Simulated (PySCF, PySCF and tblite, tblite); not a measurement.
**C₅H₁₁O₂S−: a path driven as pyramidal inversion, and NMR exchange**

Aim: the barrier and rate of pyramidal inversion in C₅H₁₁O₂S− (`C[S@@](=O)CCCC[O-]`), and what it does to NMR lines.

Computed with tblite 0.8.0 (tight binding) and PySCF 2.14.0 (DFT, with response routines of our own); each step states its level. Atoms count from 0 throughout.

## 1. The molecule as given

19 atoms, charge -1, multiplicity 1; geometry from: force field or distance geometry start.

Bonds of the start (Å): C0–H10 1.09, C0–H8 1.09, C0–H9 1.08, C0–S1 1.81, C3–C4 1.52, C3–H11 1.10, C3–H12 1.10, C4–C5 1.54, C4–H13 1.10, C4–H14 1.09, C5–C6 1.55, C5–H15 1.09, C5–H16 1.09, C6–H17 1.10, C6–H18 1.11, C6–O7 1.32, S1–C3 1.82, S1–O2 1.52.

## 2. GFN2-xTB relaxation, start minimum

The job: settings as JSON, then the geometry in Å.

```
{"job": {"xc": "GFN2-xTB", "basis": "xTB", "kind": "relax"}, "charge": -1, "multiplicity": 1}
C      1.907200     1.008900    -0.493900
S      1.594900    -0.656800    -1.128200
O      2.913400    -1.409000    -1.048300
C      0.560900    -1.227300     0.256500
C     -0.931200    -1.182900    -0.044100
C     -1.545700     0.216800    -0.205200
C     -1.463900     1.071000     1.089000
O     -1.930700     2.268100     0.786700
H      0.983900     1.591900    -0.504300
H      2.622200     1.493500    -1.145800
H      2.305500     0.966500     0.516900
H      0.823500    -0.716800     1.189200
H      0.827300    -2.285100     0.426800
H     -1.119400    -1.741300    -0.978600
H     -1.472700    -1.702200     0.746000
H     -1.068400     0.731100    -1.037200
H     -2.594300     0.089300    -0.484400
H     -0.431600     1.011100     1.457700
H     -1.990800     0.482600     1.867500
```

The run is started by

```console
> OMP_NUM_THREADS=1 python ens_run.py task.json out
```

One launch serves the whole session.

Standard output:

```text
step      E/eV     max force
  0    -757.12496    1.899
  1    -757.27784    0.720
  2    -757.32414    0.467
  3    -757.35162    0.376
  4    -757.36869    0.392
  5    -757.38209    0.225
  6    -757.38775    0.136
  7    -757.39035    0.107
  8    -757.39238    0.126
  9    -757.39431    0.102
 10    -757.39562    0.078
 11    -757.39663    0.085
 12    -757.39775    0.110
 13    -757.39909    0.112
 14    -757.40055    0.085
 15    -757.40204    0.087
 16    -757.40352    0.098
 17    -757.40494    0.101
 18    -757.40627    0.077
 19    -757.40754    0.082
 20    -757.40875    0.093
 21    -757.40988    0.081
 22    -757.41094    0.086
 23    -757.41203    0.080
 24    -757.41334    0.091
 25    -757.41496    0.128
 26    -757.41681    0.135
 27    -757.41867    0.112
 28    -757.42048    0.111
 29    -757.42231    0.106
 30    -757.42402    0.090
 31    -757.42550    0.085
 32    -757.42691    0.088
 33    -757.42839    0.107
 34    -757.42983    0.108
 35    -757.43098    0.074
 36    -757.43171    0.098
 37    -757.43271    0.090
 38    -757.43383    0.092
 39    -757.43564    0.095
 40    -757.43666    0.086
 41    -757.43818    0.095
 42    -757.43959    0.103
 43    -757.44126    0.116
 44    -757.44282    0.111
 45    -757.44427    0.090
 46    -757.44550    0.075
 47    -757.44624    0.101
 48    -757.44719    0.068
 49    -757.44788    0.054
 50    -757.44882    0.053
 51    -757.44917    0.054
 52    -757.44983    0.053
 53    -757.45024    0.056
 54    -757.45086    0.056
 55    -757.45161    0.055
 56    -757.45269    0.073
 57    -757.45411    0.080
 58    -757.45617    0.120
 59    -757.45971    0.170
 60    -757.46317    0.675
 61    -757.47633    0.446
 62    -757.49975    0.567
 63    -757.55064    1.068
 64    -757.45310    1.904
 65    -757.59764    0.809
 66    -757.60777    0.424
 67    -757.63482    0.436
 68    -757.64929    0.898
 69    -757.67373    0.276
 70    -757.68347    0.279
 71    -757.71226    0.387
 72    -757.72077    0.283
 73    -757.73315    0.169
 74    -757.73761    0.126
 75    -757.74116    0.121
 76    -757.74339    0.109
 77    -757.74575    0.091
 78    -757.74785    0.094
 79    -757.74976    0.101
 80    -757.75148    0.108
 81    -757.75297    0.115
 82    -757.75412    0.090
 83    -757.75503    0.068
 84    -757.75602    0.084
 85    -757.75735    0.088
 86    -757.75895    0.090
 87    -757.76049    0.076
 88    -757.76193    0.095
 89    -757.76380    0.111
 90    -757.76655    0.134
 91    -757.77010    0.138
 92    -757.77362    0.120
 93    -757.77636    0.125
 94    -757.77835    0.109
 95    -757.78007    0.111
 96    -757.78156    0.094
 97    -757.78252    0.105
 98    -757.78322    0.076
 99    -757.78375    0.059
100    -757.78441    0.074
101    -757.78485    0.076
102    -757.78550    0.074
103    -757.78619    0.067
104    -757.78720    0.063
105    -757.78844    0.070
106    -757.78981    0.082
107    -757.79115    0.079
108    -757.79262    0.084
109    -757.79411    0.146
110    -757.79525    0.138
111    -757.79697    0.142
112    -757.79839    0.155
113    -757.79963    0.161
114    -757.80119    0.147
115    -757.80330    0.186
116    -757.80626    0.303
117    -757.80970    0.358
118    -757.79080    0.970
119    -757.81717    0.201
120    -757.82144    0.174
121    -757.83502    0.482
122    -757.84007    0.115
123    -757.84505    0.124
124    -757.84940    0.268
125    -757.85268    0.105
126    -757.85469    0.107
127    -757.86075    0.127
128    -757.86284    0.109
129    -757.86629    0.139
130    -757.86846    0.137
131    -757.87083    0.084
132    -757.87224    0.081
133    -757.87333    0.061
134    -757.87410    0.068
135    -757.87472    0.067
136    -757.87518    0.054
137    -757.87554    0.043
138    -757.87570    0.027
139    -757.87580    0.025
140    -757.87588    0.024
141    -757.87600    0.031
142    -757.87612    0.025
143    -757.87622    0.022
144    -757.87628    0.018
145    -757.87633    0.016
146    -757.87641    0.020
147    -757.87650    0.020
148    -757.87660    0.021
149    -757.87670    0.020
150    -757.87680    0.022
151    -757.87690    0.024
152    -757.87698    0.019
153    -757.87703    0.012
154    -757.87706    0.012
155    -757.87709    0.011
156    -757.87712    0.011
157    -757.87715    0.012
158    -757.87718    0.011
159    -757.87721    0.011
160    -757.87724    0.012
161    -757.87728    0.016
162    -757.87734    0.021
163    -757.87741    0.025
164    -757.87750    0.022
165    -757.87760    0.025
166    -757.87773    0.025
167    -757.87787    0.031
168    -757.87801    0.026
169    -757.87812    0.019
170    -757.87819    0.017
171    -757.87824    0.016
172    -757.87829    0.016
173    -757.87833    0.014
174    -757.87836    0.011
175    -757.87838    0.010
176    -757.87839    0.008
177    -757.87840    0.007
178    -757.87840    0.004
179    -757.87841    0.004
180    -757.87841    0.004
181    -757.87841    0.003
```

Hardware: 1 thread of Arm Neoverse V2, shared host.

Relaxing gained 0.753 eV and moved the atoms by 0.82 Å on average (rms).

## 3. Relaxed scan, inversion

The job: settings as JSON, then the geometry in Å.

```
{"job": {"xc": "GFN2-xTB", "basis": "xTB", "coordinate": [["t", [3, 0, 2, 1], 0.3333333333333333], ["t", [0, 2, 3, 1], 0.3333333333333333], ["t", [2, 3, 0, 1], 0.3333333333333333]], "kind": "drive"}, "charge": -1, "multiplicity": 1}
C      1.779288     1.167491    -0.559128
S      1.481497    -0.524346    -1.185670
O      2.809715    -1.198082    -1.212007
C      0.615997    -1.189013     0.309568
C     -0.866419    -1.326072     0.011750
C     -1.509493     0.042666    -0.196990
C     -1.412655     0.959769     1.074204
O     -0.196037     1.303645     1.461335
H      0.986505     1.396883     0.200054
H      1.736991     1.857401    -1.397333
H      2.764310     1.184551    -0.104993
H      0.732263    -0.467499     1.124940
H      1.088432    -2.145537     0.534763
H     -1.016518    -1.955314    -0.877215
H     -1.354792    -1.820593     0.859162
H     -1.021615     0.548405    -1.034176
H     -2.568673    -0.087808    -0.450026
H     -1.989592     0.406594     1.881071
H     -2.069007     1.856108     0.827026
```

Standard output:

```text
point  coordinate     E/eV
  0     37.200     -757.75832
  1     29.600     -757.38262
  2     20.700     -756.76970
  3     10.100     -755.93964
  4     -2.900     -755.47350
  5    -29.000     -757.39346
  6    -36.700     -757.74151
  7    -42.800     -757.83627
```

Hardware: 1 thread of Arm Neoverse V2, shared host.

The highest point is number 4, 52.7 kcal/mol above the first.

## 4. Nudged elastic band, leg 1

The job, as its differences from that of step 3:

```diff
@@ -1,2 +1,2 @@
-{"job": {"xc": "GFN2-xTB", "basis": "xTB", "coordinate": [["t", [3, 0, 2, 1], 0.3333333333333333], ["t", [0, 2, 3, 1], 0.3333333333333333], ["t", [2, 3, 0, 1], 0.3333333333333333]], "kind": "drive"}, "charge": -1, "multiplicity": 1}
+{"job": {"xc": "GFN2-xTB", "basis": "xTB", "kind": "neb"}, "charge": -1, "multiplicity": 1}
 C      1.779288     1.167491    -0.559128
```

Standard output:

```text
CalculationFailed: SCF not converged in 800 cycles
```

Hardware: 1 thread of Arm Neoverse V2, shared host.

The run did not converge, so its numbers are no properties of the molecule.

## 5. Saddle search, leg 1

The job: settings as JSON, then the geometry in Å.

```
{"job": {"xc": "GFN2-xTB", "basis": "xTB", "kind": "saddle"}, "charge": -1, "multiplicity": 1}
C      1.803519     1.286461    -0.613143
S      1.737127    -0.524522    -0.756451
O      2.492987    -1.365658    -1.846453
C      0.551998    -1.272381     0.449034
C     -0.848446    -1.346391    -0.108359
C     -1.443406     0.047983    -0.292094
C     -1.362989     0.940668     0.991707
O     -0.140439     1.286731     1.396780
H      0.977035     1.433046     0.168975
H      1.585345     1.711784    -1.585593
H      2.774424     1.627325    -0.241437
H      0.566436    -0.511935     1.245620
H      0.959047    -2.237649     0.748755
H     -0.859553    -1.899986    -1.052481
H     -1.449768    -1.902189     0.622999
H     -0.902848     0.549987    -1.094625
H     -2.495847    -0.045436    -0.583297
H     -1.935011     0.382605     1.792923
H     -2.009611     1.839553     0.757142
```

Standard output:

```text
step      E/eV     max force
  0    -755.47350   2.8707
  1    -755.44506   0.3039
  2    -755.44775   0.0368
  3    -755.44793   0.0491
  4    -755.44793   0.0071
  5    -755.44794   0.0042
  6    -755.44794   0.0000
lowest wavenumbers (cm-1): -1021.0 82.9 119.8 149.1 180.2 196.5
```

Point group C1; 1 imaginary mode, 1021i cm⁻¹, carried by S1, O2, C0. Steps downhill from it reached both ends.

## 6. Shieldings, start: PBE0/pcSseg-1 in tetrahydrofuran

The job: settings as JSON, then the geometry in Å.

```
{"job": {"kind": "nmr", "xc": "PBE0", "basis": "pcSseg-1", "solvent": "tetrahydrofuran", "pop": false}, "charge": -1, "multiplicity": 1}
C      1.779288     1.167491    -0.559128
S      1.481497    -0.524346    -1.185670
O      2.809715    -1.198082    -1.212007
C      0.615997    -1.189013     0.309568
C     -0.866419    -1.326072     0.011750
C     -1.509493     0.042666    -0.196990
C     -1.412655     0.959769     1.074204
O     -0.196037     1.303645     1.461335
H      0.986505     1.396883     0.200054
H      1.736991     1.857401    -1.397333
H      2.764310     1.184551    -0.104993
H      0.732263    -0.467499     1.124940
H      1.088432    -2.145537     0.534763
H     -1.016518    -1.955314    -0.877215
H     -1.354792    -1.820593     0.859162
H     -1.021615     0.548405    -1.034176
H     -2.568673    -0.087808    -0.450026
H     -1.989592     0.406594     1.881071
H     -2.069007     1.856108     0.827026
```

Standard output:

```text
coarse grid: 16048 points
cycle   1  E = -744.8618729537  dE =  1.028e+00  |g| = 1.226e+00  |ddm| = 3.911e+00
cycle   2  E = -744.0105108074  dE =  8.514e-01  |g| = 2.351e+00  |ddm| = 6.078e+00
cycle   3  E = -745.1395818831  dE = -1.129e+00  |g| = 2.557e-01  |ddm| = 5.131e+00
cycle   4  E = -745.1518103485  dE = -1.223e-02  |g| = 1.179e-01  |ddm| = 3.547e-01
cycle   5  E = -745.1550248911  dE = -3.215e-03  |g| = 1.627e-02  |ddm| = 1.102e-01
cycle   6  E = -745.1550759564  dE = -5.107e-05  |g| = 6.567e-03  |ddm| = 2.280e-02
cycle   7  E = -745.1550838097  dE = -7.853e-06  |g| = 2.414e-03  |ddm| = 8.626e-03
final grid: 149296 points
cycle   8  E = -745.2269358612  dE = -2.723e-05  |g| = 1.519e-02  |ddm| = 3.642e-02
cycle   9  E = -745.2268507199  dE =  8.514e-05  |g| = 2.558e-02  |ddm| = 3.935e-02
cycle  10  E = -745.2269834314  dE = -1.327e-04  |g| = 2.415e-03  |ddm| = 2.648e-02
cycle  11  E = -745.2269845827  dE = -1.151e-06  |g| = 2.308e-04  |ddm| = 2.175e-03
cycle  12  E = -745.2269845905  dE = -7.794e-09  |g| = 1.509e-04  |ddm| = 4.092e-04
cycle  13  E = -745.2269845942  dE = -3.753e-09  |g| = 4.344e-05  |ddm| = 2.215e-04
cycle  14  E = -745.2269845946  dE = -3.706e-10  |g| = 7.126e-06  |ddm| = 6.346e-05
converged SCF energy = -745.2269845946

GIAO shielding tensors (ppm)
atom      isotropic    diamagn.    paramagn.     s11        s22        s33       span
  0 C      138.164     255.772    -117.608     86.278    143.245    184.968     98.690
  1 S      183.831    1052.542    -868.711     37.270     84.553    429.669    392.399
  2 O      301.683     396.914     -95.231    111.993    302.231    490.826    378.833
  3 C      122.493     252.762    -130.269     70.802    133.062    163.616     92.814
  4 C      153.232     246.609     -93.377    144.168    156.303    159.225     15.056
  5 C      149.787     249.685     -99.898    138.054    152.896    158.410     20.356
  6 C      103.017     233.540    -130.523     76.832     88.235    143.985     67.153
  7 O      227.913     404.821    -176.908     97.112    267.501    319.124    222.012
  8 H       20.671      25.686      -5.015     11.108     15.401     35.504     24.396
  9 H       29.151      30.336      -1.186     26.358     27.640     33.454      7.096
 10 H       30.364      30.691      -0.327     27.834     28.146     35.111      7.276
 11 H       23.880      29.656      -5.777     19.766     22.271     29.603      9.837
 12 H       29.859      31.565      -1.706     25.964     29.537     34.075      8.111
 13 H       29.367      30.309      -0.942     25.172     28.104     34.825      9.653
 14 H       29.696      30.216      -0.519     25.916     27.790     35.383      9.467
 15 H       30.340      31.348      -1.008     27.290     31.518     32.212      4.923
 16 H       31.115      30.668       0.448     26.984     29.402     36.960      9.976
 17 H       26.035      27.339      -1.305     20.693     25.679     31.732     11.039
 18 H       25.729      26.776      -1.047     19.727     25.633     31.827     12.099
```

Run time: 32 s. Hardware: 1 thread of Arm Neoverse V2, shared host; peak memory 1.1 GiB.

In short: HOMO -4.27 eV, LUMO 1.84 eV.

## 7. Shieldings, saddle of leg 1: PBE0/pcSseg-1 in tetrahydrofuran

The job: settings as JSON, then the geometry in Å.

```
{"job": {"kind": "nmr", "xc": "PBE0", "basis": "pcSseg-1", "solvent": "tetrahydrofuran", "pop": false}, "charge": -1, "multiplicity": 1}
C      1.828245     1.282050    -0.582671
S      1.696073    -0.520133    -0.824300
O      2.463359    -1.307112    -1.910373
C      0.562892    -1.257537     0.427764
C     -0.861774    -1.367541    -0.070843
C     -1.443717     0.025234    -0.302903
C     -1.379929     0.933245     0.973544
O     -0.165164     1.233553     1.430119
H      1.045043     1.420285     0.224650
H      1.569241     1.797663    -1.501796
H      2.825566     1.549963    -0.248233
H      0.580935    -0.450188     1.185126
H      0.997407    -2.198855     0.754350
H     -0.912865    -1.967726    -0.987460
H     -1.442893    -1.880537     0.704471
H     -0.885116     0.511417    -1.105427
H     -2.489332    -0.062109    -0.619379
H     -2.009099     0.403499     1.750785
H     -1.978871     1.854826     0.702577
```

Standard output:

```text
coarse grid: 16048 points
cycle   1  E = -744.8267461134  dE =  9.736e-01  |g| = 1.177e+00  |ddm| = 3.890e+00
cycle   2  E = -743.9755927548  dE =  8.512e-01  |g| = 2.317e+00  |ddm| = 5.940e+00
cycle   3  E = -745.0842806493  dE = -1.109e+00  |g| = 2.365e-01  |ddm| = 5.081e+00
cycle   4  E = -745.0952361296  dE = -1.096e-02  |g| = 1.116e-01  |ddm| = 3.404e-01
cycle   5  E = -745.0978835328  dE = -2.647e-03  |g| = 2.664e-02  |ddm| = 1.093e-01
cycle   6  E = -745.0980175881  dE = -1.341e-04  |g| = 9.864e-03  |ddm| = 3.411e-02
cycle   7  E = -745.0980347074  dE = -1.712e-05  |g| = 3.303e-03  |ddm| = 1.399e-02
cycle   8  E = -745.0980370646  dE = -2.357e-06  |g| = 5.858e-04  |ddm| = 4.723e-03
final grid: 149296 points
cycle   9  E = -745.1698700337  dE = -4.594e-05  |g| = 1.360e-02  |ddm| = 3.867e-02
cycle  10  E = -745.1698099210  dE =  6.011e-05  |g| = 2.220e-02  |ddm| = 3.433e-02
cycle  11  E = -745.1699067566  dE = -9.684e-05  |g| = 2.139e-03  |ddm| = 2.281e-02
cycle  12  E = -745.1699076409  dE = -8.844e-07  |g| = 3.313e-04  |ddm| = 2.003e-03
cycle  13  E = -745.1699076556  dE = -1.471e-08  |g| = 1.974e-04  |ddm| = 5.084e-04
cycle  14  E = -745.1699076627  dE = -7.072e-09  |g| = 4.874e-05  |ddm| = 2.654e-04
cycle  15  E = -745.1699076632  dE = -5.339e-10  |g| = 8.861e-06  |ddm| = 7.877e-05
converged SCF energy = -745.1699076632

GIAO shielding tensors (ppm)
atom      isotropic    diamagn.    paramagn.     s11        s22        s33       span
  0 C      137.830     254.877    -117.047    101.849    130.659    180.981     79.132
  1 S      354.289    1055.562    -701.272     73.013    332.241    657.613    584.600
  2 O      420.419     399.161      21.258    135.577    241.186    884.494    748.917
  3 C      117.427     253.179    -135.752     93.553     96.113    162.614     69.061
  4 C      149.417     247.446     -98.030    139.585    151.076    157.588     18.003
  5 C      151.103     249.342     -98.239    134.968    153.750    164.591     29.622
  6 C      106.957     234.337    -127.380     81.778     93.802    145.291     63.513
  7 O      244.631     403.104    -158.473    142.636    274.795    316.462    173.826
  8 H       21.027      25.261      -4.234     10.883     16.358     35.841     24.958
  9 H       28.314      30.445      -2.131     24.427     27.103     33.414      8.987
 10 H       28.250      28.829      -0.580     23.389     26.917     34.444     11.055
 11 H       22.708      27.810      -5.103     16.592     20.655     30.876     14.284
 12 H       27.622      30.011      -2.388     22.074     28.611     32.182     10.108
 13 H       29.279      30.530      -1.251     25.261     27.777     34.799      9.538
 14 H       29.834      30.422      -0.588     25.805     27.830     35.868     10.064
 15 H       29.610      31.406      -1.796     26.486     30.432     31.913      5.426
 16 H       30.879      30.654       0.225     27.009     28.967     36.661      9.652
 17 H       26.372      27.606      -1.234     21.110     26.116     31.890     10.780
 18 H       26.085      27.072      -0.987     19.925     26.020     32.310     12.385
```

Wall time 32 s (1 thread of Arm Neoverse V2, shared host); peak memory 1.1 GiB.

Key values: HOMO -4.12 eV, LUMO 0.40 eV.

[end of part 1 of 2]
